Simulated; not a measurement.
# GeBi3: a listed cell, distorted in several ways

A set of self-consistent runs on GeBi3 under further strains and shifts, other functionals, to map its energy surface near the listed cell.

Method: DFT PBE, scalar-relativistic, plane waves, PAW.

## Step 1: The starting structure

The structure is cubic, space group Fm-3m (No. 225). Conventional cell: a = 7.734 Å, b = 7.734 Å, c = 7.734 Å, α = 90.00°, β = 90.00°, γ = 90.00°. Ge (site symmetry m-3m) is surrounded by 8 Bi at 3.35 Å. Bi (site symmetry -43m) has 4 Ge at 3.35 Å and 4 Bi at 3.35 Å as nearest neighbours. Around Bi (site symmetry m-3m) lie 8 Bi at 3.35 Å.

Structure file:

```cif
data_structure
_symmetry_space_group_name_H-M 'P 1'
_symmetry_Int_Tables_number 1
_cell_length_a 5.4685
_cell_length_b 5.4685
_cell_length_c 5.4685
_cell_angle_alpha 60.000
_cell_angle_beta 60.000
_cell_angle_gamma 60.000
_cell_volume 115.64
loop_
_atom_site_label
_atom_site_type_symbol
_atom_site_fract_x
_atom_site_fract_y
_atom_site_fract_z
_atom_site_occupancy
Ge1 Ge 0.00000 0.00000 0.00000 1
Bi1 Bi 0.25000 0.25000 0.25000 1
Bi2 Bi 0.75000 0.75000 0.75000 1
Bi3 Bi 0.50000 0.50000 0.50000 1
```

The structure comes from the Materials Project (structure only).

## Step 2: Another functional, on a distorted cell: PBEsol

Against the listed cell: strain xx, yy, zz, yz, xz, xy = -0.7, -0.7, -0.7, +0.0, +0.0, +0.0 %.

input.yaml

```yaml
crystal:
  lattice:
    - [0.0, 3.8408359629, 3.8408359629]
    - [3.8408359629, 0.0, 3.8408359629]
    - [3.8408359629, 3.8408359629, 0.0]
  atoms:
    - { symbol: Ge, position: [0.0, 0.0, 0.0] }
    - { symbol: Bi, position: [0.25, 0.25, 0.25] }
    - { symbol: Bi, position: [0.75, 0.75, 0.75] }
    - { symbol: Bi, position: [0.5, 0.5, 0.5] }
basis:
  ecutwfc: 420
kpoints:
  mp_grid: { grid: [10, 10, 10] }
hamiltonian:
  xc: pbesol
scf:
  occupations: { method: gaussian, width: 0.1 }
output:
  forces: true
  stress: true
  eigenvalues: true
```

Command:

```sh
> dft run input.yaml --threads 1 --pin off --max-ram 1331MiB --backend cpu --events-out ev --progress --plain --runs-dir out
```

## Step 3: A change within the space group

Edit input.yaml of step 2 so:

```diff
@@ -2,5 +2,5 @@
   lattice:
-    - [0.0, 3.8408359629, 3.8408359629]
-    - [3.8408359629, 0.0, 3.8408359629]
-    - [3.8408359629, 3.8408359629, 0.0]
+    - [0.0, 3.8907952902, 3.8907952902]
+    - [3.8907952902, 0.0, 3.8907952902]
+    - [3.8907952902, 3.8907952902, 0.0]
   atoms:
@@ -15,3 +15,3 @@
 hamiltonian:
-  xc: pbesol
+  xc: pbe
 scf:
@@ -22 +22,2 @@
   eigenvalues: true
+  populations: true
```

## Step 4: Another functional, on a distorted cell: r2SCAN

input.yaml

```yaml
crystal:
  lattice:
    - [0.0, 4.0193284202, 4.0193284202]
    - [4.0193284202, 0.0, 4.0193284202]
    - [4.0193284202, 4.0193284202, 0.0]
  atoms:
    - { symbol: Ge, position: [0.0, 0.0, 0.0] }
    - { symbol: Bi, position: [0.25, 0.25, 0.25] }
    - { symbol: Bi, position: [0.75, 0.75, 0.75] }
    - { symbol: Bi, position: [0.5, 0.5, 0.5] }
basis:
  ecutwfc: 500
kpoints:
  mp_grid: { grid: [10, 10, 10] }
hamiltonian:
  xc: r2scan
scf:
  occupations: { method: gaussian, width: 0.1 }
output:
  forces: true
  stress: true
  eigenvalues: true
```

## Step 5: A change within the space group

Edit input.yaml of step 4 so:

```diff
@@ -2,5 +2,5 @@
   lattice:
-    - [0.0, 4.0193284202, 4.0193284202]
-    - [4.0193284202, 0.0, 4.0193284202]
-    - [4.0193284202, 4.0193284202, 0.0]
+    - [0.0, 3.7250246739, 3.7250246739]
+    - [3.7250246739, 0.0, 3.7250246739]
+    - [3.7250246739, 3.7250246739, 0.0]
   atoms:
@@ -11,3 +11,3 @@
 basis:
-  ecutwfc: 500
+  ecutwfc: 420
 kpoints:
@@ -15,3 +15,3 @@
 hamiltonian:
-  xc: r2scan
+  xc: pbe
 scf:
```

## Step 6: A change within a subgroup

input.yaml

```yaml
crystal:
  lattice:
    - [-0.07733642, 3.8193751063, 3.8193751063]
    - [3.8193751063, -0.07733642, 3.8193751063]
    - [3.8193751063, 3.8193751063, -0.07733642]
  atoms:
    - { symbol: Ge, position: [0.0, 0.0, 0.0] }
    - { symbol: Bi, position: [0.2563346344, 0.2563346344, 0.2563346344] }
    - { symbol: Bi, position: [0.7436653656, 0.7436653656, 0.7436653656] }
    - { symbol: Bi, position: [0.5, 0.5, 0.5] }
basis:
  ecutwfc: 420
kpoints:
  mp_grid: { grid: [9, 9, 9] }
hamiltonian:
  xc: pbe
scf:
  occupations: { method: gaussian, width: 0.1 }
output:
  forces: true
  stress: true
  eigenvalues: true
```

## Step 7: Another functional, on a distorted cell: LDA

input.yaml

```yaml
crystal:
  lattice:
    - [0.0, 3.9178630372, 3.9178630372]
    - [3.9178630372, 0.0, 3.9178630372]
    - [3.9178630372, 3.9178630372, 0.0]
  atoms:
    - { symbol: Ge, position: [0.0, 0.0, 0.0] }
    - { symbol: Bi, position: [0.25, 0.25, 0.25] }
    - { symbol: Bi, position: [0.75, 0.75, 0.75] }
    - { symbol: Bi, position: [0.5, 0.5, 0.5] }
basis:
  ecutwfc: 420
kpoints:
  mp_grid: { grid: [10, 10, 10] }
hamiltonian:
  xc: lda
scf:
  occupations: { method: gaussian, width: 0.1 }
output:
  forces: true
  stress: true
  eigenvalues: true
  populations: true
```

## Step 8: Another functional, on a distorted cell: LDA

Edit input.yaml of step 7 so:

```diff
@@ -2,5 +2,5 @@
   lattice:
-    - [0.0, 3.9178630372, 3.9178630372]
-    - [3.9178630372, 0.0, 3.9178630372]
-    - [3.9178630372, 3.9178630372, 0.0]
+    - [0.0, 4.0107440776, 4.0107440776]
+    - [4.0107440776, 0.0, 4.0107440776]
+    - [4.0107440776, 4.0107440776, 0.0]
   atoms:
@@ -22,2 +22 @@
   eigenvalues: true
-  populations: true
```

What does the calculation give? Wanted: for each run, case; energy; pressure; largest force.

The runs gave:

| step | case | energy (meV/atom) | pressure (GPa) | largest force (eV/Å) | gap on the mesh (eV) |
| --- | --- | --- | --- | --- | --- |
| 2 | another functional, on a distorted cell: PBEsol | n/a | -1.7 | 0.00 | 0.00 |
| 3 | a change within the space group | +0.0 | -0.8 | 0.00 | 0.00 |
| 4 | another functional, on a distorted cell: r2SCAN | n/a | -5.5 | 0.00 | 0.00 |
| 5 | a change within the space group | +66.3 | 7.6 | 0.00 | 0.00 |
| 6 | a change within a subgroup | +18.8* | 0.4 | 0.32 | 0.00 |
| 7 | another functional, on a distorted cell: LDA | n/a | -5.7 | 0.00 | 0.00 |
| 8 | another functional, on a distorted cell: LDA | n/a | -7.9 | 0.00 | 0.00 |

Energies are counted from step 3, with the smearing taken to zero; a star marks another k mesh, which can shift energies by itself, so starred rows don't rank against the others. Other atoms or functionals have another zero of energy (n/a). A gap of 0.00 means none on the mesh at this level.

What this shows: Among the distorted cells of the listed formula and level the largest force, 0.32 eV/Å, comes in step 6, shared by 2 atoms. The distorted cells of the listed formula and level show no gap on the mesh. Spin-orbit coupling is left out for Bi.

Wall time of the runs with 4 atoms in the input: PBEsol single point, 19 s; LDA single point (2 runs), 20 to 22 s each; PBE single point (3 runs), 15 to 30 s each; r2SCAN single point, 44 s. They ran on one thread (processor not recorded). Each time covers all that its run computed. The program was a development build.
